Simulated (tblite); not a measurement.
# C6H10Si: the cost of one run

Computed with tblite 0.8.0 and PySCF 2.14.0, with density-fitted response routines of our own, on a single molecule in the gas phase. Atoms are numbered from 0 throughout.

### Step 1. The starting structure

17 atoms, charge 0, multiplicity 1; geometry from: force field or distance geometry start.

Bonds of the start (Å): C0–C1 1.19, C1–C2 1.50, C2–Si3 1.88, Si3–C4 1.83, C4–C5 1.31, C5–C6 1.51, C0–H7 1.08, C2–H8 1.10, C2–H9 1.11, Si3–H10 1.46, Si3–H11 1.48, C4–H12 1.08, C5–H13 1.09, C6–H14 1.11, C6–H15 1.11, C6–H16 1.10.

### Step 2. Geometry optimisation with GFN2-xTB

The job: settings as JSON, then the geometry in Å.

```
{"job": {"kind": "relax", "xc": "GFN2-xTB", "basis": "xTB"}, "charge": 0, "multiplicity": 1}
C     -2.751000     1.559300    -0.529800
C     -2.312700     0.728400     0.202000
C     -1.742100    -0.306800     1.120500
Si    -0.742700    -1.485200     0.048300
C      0.829400    -0.599200    -0.282300
C      1.439100     0.020000     0.704000
C      2.725500     0.735500     0.347600
H     -3.148700     2.323900    -1.173200
H     -1.103000     0.223000     1.839800
H     -2.562700    -0.884200     1.592600
H     -1.422800    -1.647400    -1.230400
H     -0.537000    -2.763400     0.774100
H      1.188400    -0.612100    -1.296700
H      1.067800     0.026400     1.727400
H      3.479400     0.283200     1.019700
H      2.963800     0.587000    -0.726500
H      2.622400     1.823600     0.502600
```

The run is started by

```
$ OMP_NUM_THREADS=1 python probes_run.py task.json out
```

This one command runs all jobs of the session in turn.

**Question.** How long does this first job take on 1 thread of Arm Neoverse N1, shared host, and how much memory does it need?

About 1.9 s, with a peak of 0.18 GiB.
